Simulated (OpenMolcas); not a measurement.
# [CoH6O3F3]− (mer-[CoF3(H2O)3]-): a chain of runs, part 3 of 3

OpenMolcas 26.06.

### Step 5. The vertical excitations at CASPT2[IPEA 0.5](7,5)/ANO-R1 (sfX2C, RICD fitting, ipea shift 0.5 Eh, pt2 variant MS, 10 states averaged) (run 12)

step12.inp reads:

```
&GATEWAY
 Coord
 13
 angstrom
 Co       0.328930       0.079540      -0.078780
 F        0.197640       0.240760       1.887560
 F       -0.222840      -0.223020      -1.966360
 F        2.321280       0.099350      -0.273300
 O       -2.021590       0.122980       0.066960
 H       -2.308930      -0.633750       0.589850
 H       -2.231210      -0.068080      -0.855560
 O        0.367280       2.367950      -0.109650
 H        1.258750       2.620950      -0.379010
 H        0.282930       2.591120       0.826840
 O        0.341480      -2.218300       0.130930
 H        0.951980      -2.431570       0.847520
 H        0.734300      -2.547930      -0.687020
 Basis=ANO-R1
 Group=NoSym
 RICD

&SEWARD

&RASSCF
 FileOrb=$CurrDir/step2.RasOrb
 Spin=4
 Nactel=7 0 0
 Inactive=39
 Ras2=5
 CIRoot=10 10 1
 OrbListing=Few
 OrbAppear=Compact

&CASPT2
 Multistate=all
 IPEA=0.5
 Imaginary=0.3
 Properties
```

Started as:

```console
$ export MOLCAS_MEM=1860
$ pymolcas step12.inp > step12.log
```

The program printed:

```text
--- Start Module: gateway ---

                                              &GATEWAY

                       available to each process: 1.9 GB of memory, 1 thread

++    Symmetry information:
      ---------------------

                    Character Table for C1

                             E
                    a        1  x, y, xy, Rz, z, xz, Ry, yz, Rx, I
--

++    Basis set information:
      ----------------------

      Basis set label: CO.ANO-R...5S3P2D1F.

      Electronic valence basis set:
      ------------------
      Associated Effective Charge  27.000000 au
      Associated Actual Charge     27.000000 au
      Nuclear Model: Finite nucleus - Gaussian distribution
        Gaussian exponent, Xi/bohr**(-2):  2.87167E+08

      Shell  nPrim  nBasis  Cartesian Spherical Contaminant
         s      20       5        X
         p      12       3        X
         d       9       2                 X
         f       5       1                 X

      Basis set label: F.ANO-R...3S2P1D.

      Electronic valence basis set:
      ------------------
      Associated Effective Charge   9.000000 au
      Associated Actual Charge      9.000000 au
      Nuclear Model: Finite nucleus - Gaussian distribution
        Gaussian exponent, Xi/bohr**(-2):  5.35469E+08

      Shell  nPrim  nBasis  Cartesian Spherical Contaminant
         s      13       3        X
         p       8       2        X
         d       4       1                 X

      Basis set label: O.ANO-R...3S2P1D.

      Electronic valence basis set:
      ------------------
      Associated Effective Charge   8.000000 au
      Associated Actual Charge      8.000000 au
      Nuclear Model: Finite nucleus - Gaussian distribution
        Gaussian exponent, Xi/bohr**(-2):  5.86314E+08

      Shell  nPrim  nBasis  Cartesian Spherical Contaminant
         s      13       3        X
         p       8       2        X
         d       4       1                 X

      Basis set label: H.ANO-R...2S1P.

      Electronic valence basis set:
      ------------------
      Associated Effective Charge   1.000000 au
      Associated Actual Charge      1.000000 au
      Nuclear Model: Finite nucleus - Gaussian distribution
        Gaussian exponent, Xi/bohr**(-2):  2.12482E+09

      Shell  nPrim  nBasis  Cartesian Spherical Contaminant
         s       7       2        X
         p       4       1        X

      Basis set label: O.ANO-R...3S2P1D.

      Electronic valence basis set:
      ------------------
      Associated Effective Charge   8.000000 au
      Associated Actual Charge      8.000000 au
      Nuclear Model: Finite nucleus - Gaussian distribution
        Gaussian exponent, Xi/bohr**(-2):  5.86314E+08

      Shell  nPrim  nBasis  Cartesian Spherical Contaminant
         s      13       3        X
         p       8       2        X
         d       4       1                 X

      Basis set label: H.ANO-R...2S1P.

      Electronic valence basis set:
      ------------------
      Associated Effective Charge   1.000000 au
      Associated Actual Charge      1.000000 au
      Nuclear Model: Finite nucleus - Gaussian distribution
        Gaussian exponent, Xi/bohr**(-2):  2.12482E+09

      Shell  nPrim  nBasis  Cartesian Spherical Contaminant
         s       7       2        X
         p       4       1        X

      Basis set label: O.ANO-R...3S2P1D.

      Electronic valence basis set:
      ------------------
      Associated Effective Charge   8.000000 au
      Associated Actual Charge      8.000000 au
      Nuclear Model: Finite nucleus - Gaussian distribution
        Gaussian exponent, Xi/bohr**(-2):  5.86314E+08

      Shell  nPrim  nBasis  Cartesian Spherical Contaminant
         s      13       3        X
         p       8       2        X
         d       4       1                 X

      Basis set label: H.ANO-R...2S1P.

      Electronic valence basis set:
      ------------------
      Associated Effective Charge   1.000000 au
      Associated Actual Charge      1.000000 au
      Nuclear Model: Finite nucleus - Gaussian distribution
        Gaussian exponent, Xi/bohr**(-2):  2.12482E+09

      Shell  nPrim  nBasis  Cartesian Spherical Contaminant
         s       7       2        X
         p       4       1        X
--

++    Molecular structure info:
      -------------------------

                    ************************************************
                    **** Cartesian Coordinates / bohr, angstrom ****
                    ************************************************

     Center  Label                x              y              z                     x              y              z
        1      CO1              0.621588       0.150309      -0.148873              0.328930       0.079540      -0.078780
        2      F2               0.373485       0.454970       3.566971              0.197640       0.240760       1.887560
        3      F3              -0.421107      -0.421447      -3.715882             -0.222840      -0.223020      -1.966360
[... 9 lines of this table left out ...]
       13      H13              1.387626      -4.814890      -1.298280              0.734300      -2.547930      -0.687020

                    ***************************************
                    *    InterNuclear Distances / bohr    *
                    ***************************************

[... 117 lines left out ...]
      Nuclear repulsion energy =  619.16873390
[... 85 lines left out ...]
      Note: transformation to natural orbitals
[... 11 lines left out ...]
      printout of CI-coefficients larger than  0.05 for root  2
[... 9 lines left out ...]
      energy=   -1919.031645
[... 9 lines left out ...]
      conf/sym  11111     Coeff  Weight
[... 15 lines left out ...]
      printout of CI-coefficients larger than  0.05 for root  6
[... 9 lines left out ...]
      energy=   -1918.990652
[... 9 lines left out ...]
      conf/sym  11111     Coeff  Weight
[... 15 lines left out ...]
      printout of CI-coefficients larger than  0.05 for root 10
[... 11 lines left out ...]
      Natural orbitals and occupation numbers for root  2
[... 11 lines left out ...]
      Natural orbitals and occupation numbers for root  6
[... 11 lines left out ...]
      Natural orbitals and occupation numbers for root 10
[... 20 lines left out ...]
      Final state energy(ies):
[... 5 lines left out ...]
::    RASSCF root number  4 Total energy:  -1919.01795620
[... 3 lines left out ...]
::    RASSCF root number  8 Total energy:  -1918.94948096
[... 187 lines left out ...]
      Dipole Moment (debye):
[... 381 lines left out ...]
      Dipole Moment (debye):
[... 379 lines left out ...]
      Dipole Moment (debye):
[... 379 lines left out ...]
      Dipole Moment (debye):
[... 286 lines left out ...]
      Natural orbitals for root   2 are written to the RASORB.2 file
[... 3 lines left out ...]
      Natural orbitals for root   6 are written to the RASORB.6 file
[... 3 lines left out ...]
      Natural orbitals for root  10 are written to the RASORB.10 file
[... 3 lines left out ...]
      Spin density orbitals for root   4 are written to the SPDORB.4 file
[... 3 lines left out ...]
      Spin density orbitals for root   8 are written to the SPDORB.8 file
[... 75 lines left out ...]
 Compute H0 matrices for state    1
[... 32 lines left out ...]
      Reference weight:           0.74070
[... 137 lines left out ...]
      Reference energy:       -1919.0350398408
[... 115 lines left out ...]
 Compute H0 matrices for state    3
[... 32 lines left out ...]
      Reference weight:           0.74119
[... 136 lines left out ...]
      Reference energy:       -1919.0179562032
[... 113 lines left out ...]
 Compute H0 matrices for state    5
[... 32 lines left out ...]
      Reference weight:           0.74205
[... 137 lines left out ...]
      Reference energy:       -1919.0113069229
[... 113 lines left out ...]
 Compute H0 matrices for state    7
[... 33 lines left out ...]
      Reference weight:           0.74328
[... 134 lines left out ...]
      Reference energy:       -1918.9494809593
[... 115 lines left out ...]
 Compute H0 matrices for state    9
[... 32 lines left out ...]
      Reference weight:           0.73995
[... 137 lines left out ...]
      Reference energy:       -1918.9150987148
[... 109 lines left out ...]
::    CASPT2 Root  1     Total energy:  -1920.63638368
[... 3 lines left out ...]
::    CASPT2 Root  5     Total energy:  -1920.60485459
[... 3 lines left out ...]
::    CASPT2 Root  9     Total energy:  -1920.53673075
[... 29 lines left out ...]
::    MS-CASPT2 Root  3     Total energy:  -1920.62509680
[... 3 lines left out ...]
::    MS-CASPT2 Root  7     Total energy:  -1920.57493169
[... 25 lines left out ...]
        Conf  SGUGA info        Occupation    Coefficient         Weight
[... 6 lines left out ...]
  The CI coefficients for the MIXED state nr.   2
--------------------------------------------------------------------------------
 CI COEFFICIENTS LARGER THAN  5.00E-02
  Occupation of active orbitals, and spin coupling
  of open shells. (u,d: Spin up or down).
  SGUGA info is (Midvert:IsyUp:UpperWalk/LowerWalk)
        Conf  SGUGA info        Occupation    Coefficient         Weight
           1  ( 1:1:   1/   1)   22uuu           0.467937       0.218965
           2  ( 2:1:   1/   1)   2u2uu           0.487844       0.237991
           3  ( 2:1:   2/   1)   2uu2u          -0.284104       0.080715
[... 4 lines of this table left out ...]
          10  ( 3:1:   3/   1)   uuu22           0.216835       0.047017

  The CI coefficients for the MIXED state nr.   3
--------------------------------------------------------------------------------
 CI COEFFICIENTS LARGER THAN  5.00E-02
  Occupation of active orbitals, and spin coupling
  of open shells. (u,d: Spin up or down).
  SGUGA info is (Midvert:IsyUp:UpperWalk/LowerWalk)
        Conf  SGUGA info        Occupation    Coefficient         Weight
           1  ( 1:1:   1/   1)   22uuu           0.086969       0.007564
           2  ( 2:1:   1/   1)   2u2uu          -0.690625       0.476962
           3  ( 2:1:   2/   1)   2uu2u          -0.111984       0.012540
[... 6 lines of this table left out ...]
          10  ( 3:1:   3/   1)   uuu22           0.228851       0.052373

  The CI coefficients for the MIXED state nr.   4
--------------------------------------------------------------------------------
 CI COEFFICIENTS LARGER THAN  5.00E-02
  Occupation of active orbitals, and spin coupling
  of open shells. (u,d: Spin up or down).
  SGUGA info is (Midvert:IsyUp:UpperWalk/LowerWalk)
        Conf  SGUGA info        Occupation    Coefficient         Weight
           2  ( 2:1:   1/   1)   2u2uu           0.335079       0.112278
           3  ( 2:1:   2/   1)   2uu2u          -0.233571       0.054555
           4  ( 2:1:   3/   1)   2uuu2          -0.150692       0.022708
[... 5 lines of this table left out ...]
          10  ( 3:1:   3/   1)   uuu22          -0.084078       0.007069

  The CI coefficients for the MIXED state nr.   5
--------------------------------------------------------------------------------
 CI COEFFICIENTS LARGER THAN  5.00E-02
  Occupation of active orbitals, and spin coupling
  of open shells. (u,d: Spin up or down).
  SGUGA info is (Midvert:IsyUp:UpperWalk/LowerWalk)
        Conf  SGUGA info        Occupation    Coefficient         Weight
           2  ( 2:1:   1/   1)   2u2uu          -0.154612       0.023905
           3  ( 2:1:   2/   1)   2uu2u          -0.270732       0.073296
           4  ( 2:1:   3/   1)   2uuu2          -0.550634       0.303198
[... 5 lines of this table left out ...]
          10  ( 3:1:   3/   1)   uuu22           0.478116       0.228595

  The CI coefficients for the MIXED state nr.   6
--------------------------------------------------------------------------------
 CI COEFFICIENTS LARGER THAN  5.00E-02
  Occupation of active orbitals, and spin coupling
  of open shells. (u,d: Spin up or down).
  SGUGA info is (Midvert:IsyUp:UpperWalk/LowerWalk)
        Conf  SGUGA info        Occupation    Coefficient         Weight
           1  ( 1:1:   1/   1)   22uuu           0.287429       0.082615
           2  ( 2:1:   1/   1)   2u2uu          -0.109883       0.012074
           3  ( 2:1:   2/   1)   2uu2u           0.516045       0.266302
[... 5 lines of this table left out ...]
          10  ( 3:1:   3/   1)   uuu22           0.055867       0.003121

  The CI coefficients for the MIXED state nr.   7
--------------------------------------------------------------------------------
 CI COEFFICIENTS LARGER THAN  5.00E-02
  Occupation of active orbitals, and spin coupling
  of open shells. (u,d: Spin up or down).
  SGUGA info is (Midvert:IsyUp:UpperWalk/LowerWalk)
        Conf  SGUGA info        Occupation    Coefficient         Weight
           1  ( 1:1:   1/   1)   22uuu          -0.191899       0.036825
           2  ( 2:1:   1/   1)   2u2uu           0.157959       0.024951
           3  ( 2:1:   2/   1)   2uu2u          -0.214990       0.046221
[... 5 lines of this table left out ...]
          10  ( 3:1:   3/   1)   uuu22           0.591315       0.349654

  The CI coefficients for the MIXED state nr.   8
--------------------------------------------------------------------------------
 CI COEFFICIENTS LARGER THAN  5.00E-02
  Occupation of active orbitals, and spin coupling
  of open shells. (u,d: Spin up or down).
  SGUGA info is (Midvert:IsyUp:UpperWalk/LowerWalk)
        Conf  SGUGA info        Occupation    Coefficient         Weight
           1  ( 1:1:   1/   1)   22uuu           0.154676       0.023925
           2  ( 2:1:   1/   1)   2u2uu           0.097710       0.009547
           3  ( 2:1:   2/   1)   2uu2u           0.300380       0.090228
[... 5 lines of this table left out ...]
          10  ( 3:1:   3/   1)   uuu22           0.347176       0.120532

  The CI coefficients for the MIXED state nr.   9
--------------------------------------------------------------------------------
 CI COEFFICIENTS LARGER THAN  5.00E-02
  Occupation of active orbitals, and spin coupling
  of open shells. (u,d: Spin up or down).
  SGUGA info is (Midvert:IsyUp:UpperWalk/LowerWalk)
        Conf  SGUGA info        Occupation    Coefficient         Weight
           1  ( 1:1:   1/   1)   22uuu          -0.487568       0.237722
           2  ( 2:1:   1/   1)   2u2uu           0.072225       0.005216
           3  ( 2:1:   2/   1)   2uu2u          -0.219201       0.048049
           6  ( 2:1:   2/   2)   u2u2u          -0.502564       0.252571
           8  ( 3:1:   1/   1)   uu22u           0.589361       0.347346
           9  ( 3:1:   2/   1)   uu2u2          -0.158917       0.025255
          10  ( 3:1:   3/   1)   uuu22          -0.280555       0.078711

  The CI coefficients for the MIXED state nr.  10
--------------------------------------------------------------------------------
 CI COEFFICIENTS LARGER THAN  5.00E-02
  Occupation of active orbitals, and spin coupling
  of open shells. (u,d: Spin up or down).
  SGUGA info is (Midvert:IsyUp:UpperWalk/LowerWalk)
        Conf  SGUGA info        Occupation    Coefficient         Weight
           1  ( 1:1:   1/   1)   22uuu           0.479238       0.229669
           2  ( 2:1:   1/   1)   2u2uu           0.084231       0.007095
           4  ( 2:1:   3/   1)   2uuu2          -0.339874       0.115514
[... 5 lines of this table left out ...]
          10  ( 3:1:   3/   1)   uuu22          -0.231852       0.053755

--

--- Stop Module: caspt2 /rc=_RC_ALL_IS_WELL_ ---
           step12.caspt2.molden.8 step12.caspt2.molden.9 step12.caspt2.molden.10 step12.Pt2Orb.1 step12.Pt2Orb.3 step12.Pt2Orb.2 step12.Pt2Orb.4 step12.Pt2Orb.5 step12.Pt2Orb.6
           step12.Pt2Orb.7 step12.Pt2Orb.8 step12.Pt2Orb.9 step12.Pt2Orb.10 xmldump
--- Module caspt2 spent 1 minute 50 seconds ---

.##################.
.# Happy landing! #.
.##################.

    Timing: Wall=136.35 User=117.95 System=18.26
```

Run time: 2.3 min. Hardware: 1 thread of Arm Neoverse V2, shared host; peak memory 0.24 GiB.

The roots found:

```csv
excited state,energy (eV)
1,0.204
2,0.312
3,0.790
4,0.858
5,0.992
6,1.677
7,2.262
8,2.723
9,3.402
```

### Step 6. All runs side by side

```csv
run,level,integral approximation,task,partner,energy (Eh),wall time
1,ROHF/ANO-R0 (sfX2C),none,energy,base,-1917.228885,15 s
2,"CASSCF(7,5)/ANO-R1 (sfX2C, RICD fitting, 10 states averaged)",RICD,excited,base,-1919.041139,47 s
3,"CASSCF(7,5)/ANO-R1 (sfX2C, RICD fitting, multiplet size 4, 10 states averaged)",RICD,magnetism,base,-1919.041139,27 s
4,"CASPT2(7,5)/ANO-R1 (sfX2C, RICD fitting, ipea shift 0.25 Eh, multiplet size 4, pt2 variant SS, 10 states averaged)",RICD,magnetism,base,-1920.645111,2.2 min
5,"SC-NEVPT2(7,5)/ANO-R1 (sfX2C, RICD fitting, pt2 variant QD-SC-NEVPT2, 10 states averaged)",RICD,excited,base,-1920.609807,76 s
6,"MC-PDFT[ftPBE](7,5)/ANO-R1 (sfX2C, RICD fitting, 10 states averaged)",RICD,excited,base,-1922.311713,74 s
7,"CASPT2(7,5)/ANO-R1 (sfX2C, RICD fitting, ipea shift 0.25 Eh, pt2 variant SS)",RICD,energy,other spin,-1920.577351,41 s
8,"SC-NEVPT2(7,5)/ANO-R1 (sfX2C, RICD fitting, pt2 variant SC-NEVPT2)",RICD,energy,other spin,-1920.553617,35 s
9,"CASPT2(7,5)/ANO-R1 (sfX2C, RICD fitting, ipea shift 0.25 Eh, pt2 variant SS)",RICD,energy,base,-1920.643177,38 s
10,"SC-NEVPT2(7,5)/ANO-R1 (sfX2C, RICD fitting, pt2 variant SC-NEVPT2)",RICD,energy,base,-1920.608442,32 s
11,"CASPT2(7,5)/ANO-R1 (sfX2C, RICD fitting, ipea shift 0.25 Eh, pt2 variant RMS, 10 states averaged, sigma2 shift 0.3)",RICD,excited,base,-1920.644785,2.6 min
12,"CASPT2[IPEA 0.5](7,5)/ANO-R1 (sfX2C, RICD fitting, ipea shift 0.5 Eh, pt2 variant MS, 10 states averaged)",RICD,excited,base,-1920.636577,2.3 min
```

### Step 7. Outcome

This closing draws on all 3 parts.

```
                                                                               quantity           value
                 run 12, CASPT2[IPEA 0.5](7,5)/ANO-R1: energy of the lowest of 10 roots  -1920.63658 Eh
run 12, CASPT2[IPEA 0.5](7,5)/ANO-R1: lowest excitation energy within this active space         0.20 eV
```

In run 1 the basis is minimal, so the values are rough. All runs together took 13 min, the longest 2.6 min.
